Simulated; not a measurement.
# Na2PdSe2: a trial structure relaxed, part 2 of 3

Where does Na2PdSe2 go from the start given, ThCr2Si2 type (I4/mmm, No. 139)?

DFT PBE, scalar-relativistic, plane waves, PAW. The steps go on from the part before.

**4. Relaxing cell and atoms**

input.yaml

```yaml
crystal:
  lattice:
    - [-2.9244962255, 2.9244962255, 4.132147644]
    - [2.9244962255, -2.9244962255, 4.132147644]
    - [2.9244962255, 2.9244962255, -4.132147644]
  atoms:
    - { symbol: Na, position: [0.25, 0.75, 0.5] }
    - { symbol: Na, position: [0.75, 0.25, 0.5] }
    - { symbol: Pd, position: [0.0, 0.0, 0.0] }
    - { symbol: Se, position: [0.7161085249, 0.7161085249, 0.0] }
    - { symbol: Se, position: [0.2838914751, 0.2838914751, 0.0] }
basis:
  ecutwfc: 420
kpoints:
  mp_grid: { grid: [10, 10, 10] }
hamiltonian:
  xc: pbe
scf:
  occupations: { method: gaussian, width: 0.1 }
output:
  forces: true
  stress: true
  eigenvalues: true
relax:
  adjacent_minimum: "off"
  f_tol: 0.01
  max_steps: 80
  cell: { stress_tol: 0.05 }
```

Launch:

```console
$ dft run input.yaml --threads 1 --pin off --max-ram 2560MiB --backend cpu --events-out ev --progress --plain --runs-dir out
```

The program printed:

```text
Warning: RAYON_NUM_THREADS=1 ignored (pool sized by the plan → 1); use --threads N
Engine: dft, aarch64-unknown-linux-gnu
Pseudopotentials: kind: paw
Pseudopotential: Na, paw, valence charge 9, recommended cutoff 420 eV (normal), Na.paw
Pseudopotential: Pd, paw, valence charge 18, recommended cutoff 420 eV (normal), Pd.paw
Pseudopotential: Se, paw, valence charge 16, recommended cutoff 420 eV (normal), Se.paw
Functional definition: PBE
  parameter kappa = 0.804
  parameter beta = 0.06672455060314922
  exchange = pbe_x(kappa = kappa, mu = beta*pi^2/3)
  correlation = pbe_c(beta = beta)
Crystal: 5 atoms, lattice volume = 141.364 Å³
Basis set: ecut = 420 eV, 2733 PW (Γ), exchange–correlation on 80×80×80 points (8 copies of the dense FFT grid, shifted against one another)
Bands: 41, of which v1, the nominal top of the filled ones, is band 34 counted from 1 (33 counted from 0)
Symmetry: 16 space group operations
Space group: I4/mmm (ITA 139), of the structure as read, at distance tolerance 5.2e-5 Å
k-points: 102 of 1000
Non-local potential: Na, projectors of the file, l = 0: 3, l = 1: 2, l = 2: 1
Non-local potential: Pd, projectors of the file, l = 0: 2, l = 1: 2, l = 2: 2, l = 3: 1
Non-local potential: Se, projectors of the file, l = 0: 2, l = 1: 2, l = 2: 3, l = 3: 1
PAW form: soft (Blöchl's): semilocal exchange-correlation on the pseudo side does not see the compensation charge
PAW one-centre angular grid: Na, 110 points (default); XC on 64 Gauss nodes
PAW one-centre angular grid: Pd, 590 points (default); XC on 64 Gauss nodes
PAW one-centre angular grid: Se, 590 points (default); XC on 64 Gauss nodes
Initial density: superposition of atomic densities (neutral atoms: chi_scale 0, normalization atom), corrected by the library's trained network
Initial wavefunctions: pseudopotential atomic-orbital guess
Functional: x = pbe(κ = 0.804, μ = 0.2195149727645171), c = pbe(β = 0.06672455060314922)
SCF iter   1: F=—  HF=-20885.823791 eV  |F-HF|=—  |Δ(HF+E_count)|=         —  Δρ=6.03e-3  dr2=9.47e-2  ethr=1.77e-3  ⟨swp⟩=5.9  Hψ=15687  notcnv=0  defer=55
preconditioner: auto → LDOS  [metal: Δε(μ)=0.003 eV  Ē_g=8.184 eV  σ=0.100 eV  W_gap=0.02  n_scr=26 (ndim 8)  ℏωp=15.3 eV  f_vac=0.180  D(μ)=6.22/eV (n_scr^D=58)  β→1.0]
SCF iter   2: F=—  HF=-20885.813527 eV  |F-HF|=—  |Δ(HF+E_count)|=   1.03e-2  Δρ=2.84e-3  dr2=1.81e-2  ethr=1.39e-4  ⟨swp⟩=2.0  Hψ=5280  notcnv=0  defer=93
SCF iter   3: F=—  HF=-20885.814025 eV  |F-HF|=—  |Δ(HF+E_count)|=   4.98e-4  Δρ=2.29e-3  dr2=1.13e-2  ethr=2.67e-5  ⟨swp⟩=2.4  Hψ=6286  notcnv=0  defer=93
SCF iter   4: F=—  HF=-20885.812778 eV  |F-HF|=—  |Δ(HF+E_count)|=   1.25e-3  Δρ=6.54e-4  dr2=1.40e-3  ethr=1.66e-5  ⟨swp⟩=2.0  Hψ=4852  notcnv=0  defer=93
SCF iter   5: F=—  HF=-20885.812570 eV  |F-HF|=—  |Δ(HF+E_count)|=   2.08e-4  Δρ=2.63e-4  dr2=1.41e-4  ethr=2.06e-6  ⟨swp⟩=2.0  Hψ=5089  notcnv=0  defer=93
SCF iter   6: F=—  HF=-20885.812566 eV  |F-HF|=—  |Δ(HF+E_count)|=   3.81e-6  Δρ=4.75e-5  dr2=3.47e-6  ethr=2.07e-7  ⟨swp⟩=2.0  Hψ=5225  notcnv=0  defer=93
SCF iter   7: F=—  HF=-20885.812577 eV  |F-HF|=—  |Δ(HF+E_count)|=   1.09e-5  Δρ=1.02e-5  dr2=1.42e-7  ethr=5.10e-9  ⟨swp⟩=2.0  Hψ=5296  notcnv=0  defer=93
SCF iter   8: F=-20885.812577 eV  HF=-20885.812577 eV  |F-HF|=6.06e-9  |Δ(HF+E_count)|=   7.01e-8  Δρ=1.78e-6  dr2=2.87e-9  ethr=1.47e-10  ⟨swp⟩=8.9  Hψ=16298  notcnv=0
SCF 1 converged in 8 iterations: F = -20885.812577 eV  dr2 = 2.87e-9
relax step   1: F+E_penalty+E_count = -20885.81257690 eV  Δ(F+E_penalty+E_count) = +0.000e0 eV  max|allowed force component| = 2.640e-5 eV/Å  Δτ_max = 0.0000 Å  P = +0.109 GPa  Ω = 141.364 Å³  (8 SCF iters, dr2 threshold 1.00e-7 eV, accepted)
Crystal: 5 atoms, lattice volume = 142.260 Å³
Initial density: handed on by an earlier stage of this run
Initial wavefunctions: those handed on with the density
iter 1 solved again at ethr=1.56e-6 eV; its pass at ethr=3.10e-3 eV (dr2=1.06e-3 eV) is discarded
SCF iter   1: F=—  HF=-20885.813616 eV  |F-HF|=—  |Δ(HF+E_count)|=         —  Δρ=8.87e-4  dr2=1.02e-3  ethr=1.56e-6  ⟨swp⟩=2.3  Hψ=18043  notcnv=0
preconditioner: auto → LDOS  [metal: Δε(μ)=0.016 eV  Ē_g=8.215 eV  σ=0.100 eV  W_gap=0.09  n_scr=26 (ndim 8)  ℏωp=15.3 eV  f_vac=0.184  D(μ)=6.25/eV (n_scr^D=58)  β→1.0]
SCF iter   2: F=—  HF=-20885.813414 eV  |F-HF|=—  |Δ(HF+E_count)|=   2.02e-4  Δρ=4.14e-4  dr2=3.78e-4  ethr=1.50e-6  ⟨swp⟩=2.0  Hψ=6661  notcnv=0
SCF iter   3: F=—  HF=-20885.813338 eV  |F-HF|=—  |Δ(HF+E_count)|=   7.67e-5  Δρ=2.10e-4  dr2=1.08e-4  ethr=5.56e-7  ⟨swp⟩=2.6  Hψ=7065  notcnv=0
SCF iter   4: F=—  HF=-20885.813341 eV  |F-HF|=—  |Δ(HF+E_count)|=   3.12e-6  Δρ=9.49e-5  dr2=2.88e-5  ethr=1.58e-7  ⟨swp⟩=1.3  Hψ=4217  notcnv=0
SCF iter   5: F=—  HF=-20885.813338 eV  |F-HF|=—  |Δ(HF+E_count)|=   2.74e-6  Δρ=5.80e-5  dr2=7.38e-6  ethr=4.23e-8  ⟨swp⟩=1.4  Hψ=4249  notcnv=0
SCF iter   6: F=—  HF=-20885.813337 eV  |F-HF|=—  |Δ(HF+E_count)|=   8.75e-7  Δρ=1.09e-5  dr2=2.27e-7  ethr=1.09e-8  ⟨swp⟩=2.0  Hψ=4701  notcnv=0
SCF iter   7: F=-20885.813337 eV  HF=-20885.813337 eV  |F-HF|=2.17e-8  |Δ(HF+E_count)|=   1.28e-7  Δρ=4.10e-6  dr2=3.25e-8  ethr=1.79e-10  ⟨swp⟩=4.7  Hψ=13979  notcnv=0
SCF 2 converged in 7 iterations: F = -20885.813337 eV  dr2 = 3.25e-8
relax step   2: F+E_penalty+E_count = -20885.81333741 eV  Δ(F+E_penalty+E_count) = -7.605e-4 eV  max|allowed force component| = 1.253e-2 eV/Å  Δτ_max = 0.0116 Å  P = +0.049 GPa  Ω = 142.260 Å³  energy of the carried Pulay correction = -9.993e-5 eV  (7 SCF iters, dr2 threshold 1.22e-7 eV, accepted)
Crystal: 5 atoms, lattice volume = 143.911 Å³
Basis set: ecut = 420 eV, 2759 PW (Γ), exchange–correlation on 80×80×80 points (8 copies of the dense FFT grid, shifted against one another)
iter 1 solved again at ethr=5.11e-6 eV; its pass at ethr=3.10e-3 eV (dr2=3.48e-3 eV) is discarded
SCF iter   1: F=—  HF=-20885.814929 eV  |F-HF|=—  |Δ(HF+E_count)|=         —  Δρ=1.73e-3  dr2=3.64e-3  ethr=5.11e-6  ⟨swp⟩=2.0  Hψ=21575  notcnv=0
preconditioner: auto → LDOS  [metal: Δε(μ)=0.005 eV  Ē_g=8.219 eV  σ=0.100 eV  W_gap=0.03  n_scr=26 (ndim 8)  ℏωp=15.2 eV  f_vac=0.190  D(μ)=6.49/eV (n_scr^D=58)  β→1.0]
SCF iter   2: F=—  HF=-20885.814215 eV  |F-HF|=—  |Δ(HF+E_count)|=   7.14e-4  Δρ=8.08e-4  dr2=1.42e-3  ethr=5.11e-6  ⟨swp⟩=2.0  Hψ=6913  notcnv=0
SCF iter   3: F=—  HF=-20885.813926 eV  |F-HF|=—  |Δ(HF+E_count)|=   2.89e-4  Δρ=3.90e-4  dr2=3.80e-4  ethr=2.09e-6  ⟨swp⟩=2.3  Hψ=6178  notcnv=0
SCF iter   4: F=—  HF=-20885.813904 eV  |F-HF|=—  |Δ(HF+E_count)|=   2.16e-5  Δρ=1.81e-4  dr2=1.05e-4  ethr=5.59e-7  ⟨swp⟩=1.3  Hψ=4218  notcnv=0
SCF iter   5: F=—  HF=-20885.813893 eV  |F-HF|=—  |Δ(HF+E_count)|=   1.15e-5  Δρ=1.15e-4  dr2=2.87e-5  ethr=1.55e-7  ⟨swp⟩=1.7  Hψ=4331  notcnv=0
SCF iter   6: F=—  HF=-20885.813896 eV  |F-HF|=—  |Δ(HF+E_count)|=   3.08e-6  Δρ=2.25e-5  dr2=9.97e-7  ethr=4.22e-8  ⟨swp⟩=2.0  Hψ=4697  notcnv=0
SCF iter   7: F=—  HF=-20885.813898 eV  |F-HF|=—  |Δ(HF+E_count)|=   1.70e-6  Δρ=8.74e-6  dr2=1.56e-7  ethr=1.47e-9  ⟨swp⟩=2.7  Hψ=6919  notcnv=0
SCF iter   8: F=-20885.813898 eV  HF=-20885.813898 eV  |F-HF|=6.64e-9  |Δ(HF+E_count)|=   6.03e-9  Δρ=2.22e-6  dr2=5.01e-9  ethr=1.90e-11  ⟨swp⟩=3.0  Hψ=18403  notcnv=0
SCF 3 converged in 8 iterations: F = -20885.813898 eV  dr2 = 5.01e-9
relax step   3: F+E_penalty+E_count = -20885.81389774 eV  Δ(F+E_penalty+E_count) = -5.603e-4 eV  max|allowed force component| = 4.569e-3 eV/Å  Δτ_max = 0.0234 Å  P = +0.005 GPa  Ω = 143.911 Å³  energy of the carried Pulay correction = -2.808e-4 eV  (8 SCF iters, dr2 threshold 1.29e-8 eV, accepted)
Crystal: 5 atoms, lattice volume = 144.326 Å³
Basis set: ecut = 420 eV, 2775 PW (Γ), exchange–correlation on 80×80×80 points (8 copies of the dense FFT grid, shifted against one another)
iter 1 solved again at ethr=3.76e-7 eV; its pass at ethr=3.10e-3 eV (dr2=2.56e-4 eV) is discarded
SCF iter   1: F=—  HF=-20885.813957 eV  |F-HF|=—  |Δ(HF+E_count)|=         —  Δρ=4.54e-4  dr2=2.38e-4  ethr=3.76e-7  ⟨swp⟩=2.4  Hψ=17874  notcnv=0
preconditioner: auto → LDOS  [metal: Δε(μ)=0.005 eV  Ē_g=8.211 eV  σ=0.100 eV  W_gap=0.03  n_scr=26 (ndim 8)  ℏωp=15.1 eV  f_vac=0.192  D(μ)=6.55/eV (n_scr^D=58)  β→1.0]
SCF iter   2: F=—  HF=-20885.813912 eV  |F-HF|=—  |Δ(HF+E_count)|=   4.46e-5  Δρ=2.09e-4  dr2=9.57e-5  ethr=3.51e-7  ⟨swp⟩=2.0  Hψ=7073  notcnv=0
SCF iter   3: F=—  HF=-20885.813894 eV  |F-HF|=—  |Δ(HF+E_count)|=   1.79e-5  Δρ=9.76e-5  dr2=2.39e-5  ethr=1.41e-7  ⟨swp⟩=2.2  Hψ=5989  notcnv=0
SCF iter   4: F=—  HF=-20885.813891 eV  |F-HF|=—  |Δ(HF+E_count)|=   3.28e-6  Δρ=4.57e-5  dr2=6.75e-6  ethr=3.51e-8  ⟨swp⟩=1.3  Hψ=4223  notcnv=0
SCF iter   5: F=—  HF=-20885.813893 eV  |F-HF|=—  |Δ(HF+E_count)|=   1.95e-6  Δρ=2.99e-5  dr2=1.90e-6  ethr=9.93e-9  ⟨swp⟩=1.8  Hψ=4349  notcnv=0
SCF iter   6: F=—  HF=-20885.813891 eV  |F-HF|=—  |Δ(HF+E_count)|=   1.93e-6  Δρ=5.92e-6  dr2=7.10e-8  ethr=2.80e-9  ⟨swp⟩=2.0  Hψ=4693  notcnv=0
SCF iter   7: F=—  HF=-20885.813891 eV  |F-HF|=—  |Δ(HF+E_count)|=   3.23e-8  Δρ=2.13e-6  dr2=8.03e-9  ethr=1.04e-10  ⟨swp⟩=2.0  Hψ=5321  notcnv=0
SCF iter   8: F=—  HF=-20885.813891 eV  |F-HF|=—  |Δ(HF+E_count)|=   1.77e-9  Δρ=5.63e-7  dr2=2.92e-10  ethr=1.18e-11  ⟨swp⟩=2.0  Hψ=7062  notcnv=0
SCF iter   9: F=-20885.813891 eV  HF=-20885.813891 eV  |F-HF|=7.28e-12  |Δ(HF+E_count)|=  2.26e-10  Δρ=1.06e-7  dr2=2.33e-11  ethr=1.00e-12  ⟨swp⟩=5.0  Hψ=15584  notcnv=0
SCF 4 converged in 9 iterations: F = -20885.813891 eV  dr2 = 2.33e-11
relax step   4: F+E_penalty+E_count = -20885.81389085 eV  Δ(F+E_penalty+E_count) = +6.892e-6 eV  max|allowed force component| = 6.511e-4 eV/Å  Δτ_max = 0.0062 Å  P = +0.002 GPa  Ω = 144.326 Å³  energy of the carried Pulay correction = -3.264e-4 eV  (9 SCF iters, accepted)
Initial wavefunctions: pseudopotential atomic-orbital guess (no wavefunctions were taken with the density)
iter 1 solved again at ethr=1.47e-7 eV; its pass at ethr=3.10e-3 eV (dr2=9.97e-5 eV) is discarded
SCF iter   1: F=—  HF=-20885.806374 eV  |F-HF|=—  |Δ(HF+E_count)|=         —  Δρ=3.35e-4  dr2=1.22e-5  ethr=1.47e-7  ⟨swp⟩=3.0  Hψ=25299  notcnv=0
preconditioner: auto → LDOS  [metal: Δε(μ)=0.005 eV  Ē_g=8.212 eV  σ=0.100 eV  W_gap=0.03  n_scr=26 (ndim 8)  ℏωp=15.1 eV  f_vac=0.192  D(μ)=6.55/eV (n_scr^D=58)  β→1.0]
SCF iter   2: F=—  HF=-20885.814192 eV  |F-HF|=—  |Δ(HF+E_count)|=   7.82e-3  Δρ=3.64e-5  dr2=4.20e-6  ethr=1.80e-8  ⟨swp⟩=2.6  Hψ=6261  notcnv=0
SCF iter   3: F=—  HF=-20885.814178 eV  |F-HF|=—  |Δ(HF+E_count)|=   1.31e-5  Δρ=2.11e-5  dr2=8.71e-7  ethr=6.18e-9  ⟨swp⟩=2.0  Hψ=5207  notcnv=0
SCF iter   4: F=—  HF=-20885.814193 eV  |F-HF|=—  |Δ(HF+E_count)|=   1.47e-5  Δρ=5.72e-6  dr2=8.75e-8  ethr=1.28e-9  ⟨swp⟩=2.0  Hψ=5281  notcnv=0
SCF iter   5: F=—  HF=-20885.814194 eV  |F-HF|=—  |Δ(HF+E_count)|=   3.29e-7  Δρ=1.52e-6  dr2=2.71e-9  ethr=1.29e-10  ⟨swp⟩=2.0  Hψ=7069  notcnv=0
SCF iter   6: F=—  HF=-20885.814194 eV  |F-HF|=—  |Δ(HF+E_count)|=   2.15e-8  Δρ=5.89e-7  dr2=8.44e-10  ethr=3.99e-12  ⟨swp⟩=2.0  Hψ=7099  notcnv=0
SCF iter   7: F=—  HF=-20885.814194 eV  |F-HF|=—  |Δ(HF+E_count)|=   4.07e-9  Δρ=2.86e-7  dr2=2.24e-10  ethr=1.24e-12  ⟨swp⟩=2.0  Hψ=7051  notcnv=0
SCF iter   8: F=-20885.814194 eV  HF=-20885.814194 eV  |F-HF|=3.27e-11  |Δ(HF+E_count)|=  1.35e-10  Δρ=1.05e-7  dr2=2.94e-11  ethr=1.00e-12  ⟨swp⟩=3.0  Hψ=13508  notcnv=0
SCF 5 converged in 8 iterations: F = -20885.814194 eV  dr2 = 2.94e-11
relax step   5: F+E_penalty+E_count = -20885.81419354 eV  Δ(F+E_penalty+E_count) = -3.027e-4 eV  max|allowed force component| = 4.756e-4 eV/Å  Δτ_max = 0.0000 Å  P = -0.000 GPa  Ω = 144.326 Å³  stress off target by 4.29e-3 GPa  SCF on the basis re-selected at this cell (its energy is not comparable with the rows above)  (8 SCF iters)
basis re-selected at this cell: Δ(F+E_penalty+E_count) = -3.027e-4 eV, ΔP = -0.002 GPa vs the last step (what re-selecting the basis moved, of the pressure what is left beyond the Pulay correction that the steps carried, after the strain that the cell walked since its last selection, with what the two solves' SCF thresholds leave and, on support functions, any second-order correction that the steps lacked; it is no measure of the basis error at this ecutwfc). This SCF's stress stands 4.29e-3 GPa from its target on what of the cell is left free (relax.cell.stress_tol is 5.00e-2 GPa) and its largest allowed force component is 4.76e-4 eV/Å (relax.f_tol is 1.00e-2 eV/Å): within both
SCF converged after 8 iterations
Free energy (F): -20885.814194 eV
Harris-Foulkes:  -20885.814194 eV  (|F-HF|=3.27e-11)
Internal energy: -20885.781462 eV  (E = F + TS)
E sigma→0 (E₀):  -20885.797828 eV
Entropy (-TS):   -0.032732 eV (-6.546 meV/atom)
Fermi energy:    4.081972 eV
--- Per-component energies (eV) ---
  E_band       = -1680.980885
  E_kinetic    = 991.271926
  E_local      = -11655.733565  (includes V_loc(G=0)·N_el)
  E_nonlocal   = -743.461176
  E_hartree    = 5102.517831
  E_xc         = -453.323543
  E_vxc        = -505.585732  (∫ρ·V_xc dr)
  E_paw        = -8099.843397  (= ΣΔE_a)
  E_vpaw       = 27.492648  (= ΣTr[D̂ρ^β])
  E_aug_tail   = -0.001046  (compensation charges beyond the density's cutoff)
  E_ewald      = -6027.208492
  E_smearing   = -0.032732  (= −TS)
  E_closure    = -0.000000  (closes the sum)
  Σ components = -20885.814194   (vs F -20885.814194, Δ=0.00e0)
--- Forces (eV/Å), atoms counted from 1 ---
  atom   1  Na    -0.00000000     0.00000000    -0.00000000
  atom   2  Na     0.00000000     0.00000000     0.00000000
  atom   3  Pd     0.00000000     0.00000000     0.00000000
  atom   4  Se     0.00000000     0.00000000    -0.00047555
  atom   5  Se    -0.00000000     0.00000000     0.00047555
  max |Σ_I F_I| component: 6.07e-18 eV/Å
--- Stress (GPa, compression-positive) ---
       -0.002453       0.000000       0.000000
        0.000000      -0.002453      -0.000000
        0.000000      -0.000000       0.004295
  P = ⅓ Tr σ = -0.0002 GPa (-0.002 kbar)
--- Band table (eV; the first three rows and the last of 102) ---
  k-point 0: bands = ["-79.4166", "-47.1166", "-47.1162", "-45.5986", "-44.9385", "-44.9385", "-42.5722", "-42.5722", "-42.5687", "-42.5685", "-42.5246", "-42.5246", "-42.5243", "-42.5243", "-42.5204", "-42.5119", "-19.0654", "-19.0619", "-19.0267", "-19.0267", "-19.0202", "-19.0202", "-8.0432", "-7.2735", "0.2634", "1.0502", "1.0502", "2.7970", "2.8596", "3.2645", "3.3013", "3.3013", "3.3650", "3.8296", "3.8296", "6.7577", "8.2337", "8.2337", "9.4060", "10.2310", "10.2440"]
  k-point 1: bands = ["-79.4166", "-47.1165", "-47.1162", "-45.5986", "-44.9385", "-44.9385", "-42.5722", "-42.5722", "-42.5687", "-42.5685", "-42.5246", "-42.5246", "-42.5243", "-42.5243", "-42.5204", "-42.5119", "-19.0654", "-19.0619", "-19.0270", "-19.0259", "-19.0212", "-19.0201", "-8.0253", "-7.2857", "0.2584", "1.0275", "1.1091", "2.7531", "2.7997", "2.9639", "3.2774", "3.3160", "3.5923", "3.8070", "3.8742", "6.8171", "7.9855", "8.4244", "9.5944", "10.3239", "10.5959"]
  k-point 2: bands = ["-79.4166", "-47.1165", "-47.1162", "-45.5986", "-44.9385", "-44.9385", "-42.5722", "-42.5722", "-42.5687", "-42.5686", "-42.5246", "-42.5246", "-42.5243", "-42.5243", "-42.5204", "-42.5119", "-19.0656", "-19.0617", "-19.0277", "-19.0238", "-19.0237", "-19.0197", "-7.9779", "-7.3170", "0.2445", "0.9683", "1.2599", "2.2573", "2.8089", "2.9097", "3.3194", "3.3524", "3.5957", "3.7534", "4.0037", "7.0694", "7.5417", "8.8975", "10.1316", "10.5063", "11.2790"]
  k-point 101: bands = ["-79.4166", "-47.1165", "-47.1163", "-45.5986", "-44.9385", "-44.9385", "-42.5722", "-42.5722", "-42.5687", "-42.5685", "-42.5246", "-42.5246", "-42.5243", "-42.5243", "-42.5204", "-42.5119", "-19.0668", "-19.0608", "-19.0272", "-19.0272", "-19.0198", "-19.0198", "-7.7247", "-7.5902", "0.0762", "1.5855", "1.5855", "1.8654", "1.8654", "2.7372", "2.8990", "2.9060", "3.6755", "4.4676", "4.4676", "7.9378", "8.6152", "9.4087", "10.6197", "10.6197", "10.7670"]
--- Relaxed structure (4 steps of the walk, 4 accepted, 1 SCFs on fresh bases) ---
  F+E_penalty+E_count = -20885.81419354 eV   max|allowed force component| = 4.756e-4 eV/Å   (the final SCF, on the basis selected at the relaxed cell)
  cell:  # Å, volume = 144.3257 Å³
    - [-2.9303461136529374, 2.9303461136529374, 4.201900602420185]
    - [2.9303461136529374, -2.9303461136529374, 4.201900602420185]
    - [2.9303461136529374, 2.9303461136529374, -4.201900602420185]
  atoms:
    - { symbol: Na, position: [0.25000000000000006, 0.7499999999999999, 0.49999999999999994] }
    - { symbol: Na, position: [0.7499999999999999, 0.25000000000000006, 0.49999999999999994] }
    - { symbol: Pd, position: [-4.198115908311448e-20, -4.1981159083114443e-20, 3.292755052296161e-35] }
    - { symbol: Se, position: [0.7210879039598992, 0.7210879039598992, -1.4860047678368034e-35] }
    - { symbol: Se, position: [0.27891209604010087, 0.27891209604010087, -1.4552366179265796e-35] }
```

Wall time 2.3 min (1 thread of Arm Neoverse V2, shared host); peak memory 0.69 GiB.

Relaxation path:

```
step  energy from step 1 (eV/cell)  largest force component (eV/Å)  pressure (GPa)  volume (Å³)
   1                        0.0000                          0.0000            0.11       141.36
   2                       -0.0008                          0.0125            0.05       142.26
   3                       -0.0013                          0.0046            0.00       143.91
   4                       -0.0013                          0.0007            0.00       144.33
   5                       -0.0016                          0.0005            0.00       144.33
```

Step 1 is the start. Step 5 repeats the geometry before it on a plane-wave basis chosen anew for that cell, so its energy need not be comparable with the rows above.

Lengths and angles in the start's conventional setting:

|  | before | after | change |
| --- | --- | --- | --- |
| a (Å) | 5.849 | 5.861 | +0.2 % |
| b (Å) | 5.849 | 5.861 | +0.2 % |
| c (Å) | 8.264 | 8.404 | +1.7 % |
| volume (Å³/atom) | 28.27 | 28.87 | +2.1 % |
| shortest distance (Å) | 2.346 | 2.344 | -0.1 % |
| space group (0.01 Å) | I4/mmm | I4/mmm | same |

The run keeps the 16 symmetry operations of the start, so it could not have lowered the symmetry.

[end of part 2 of 3]
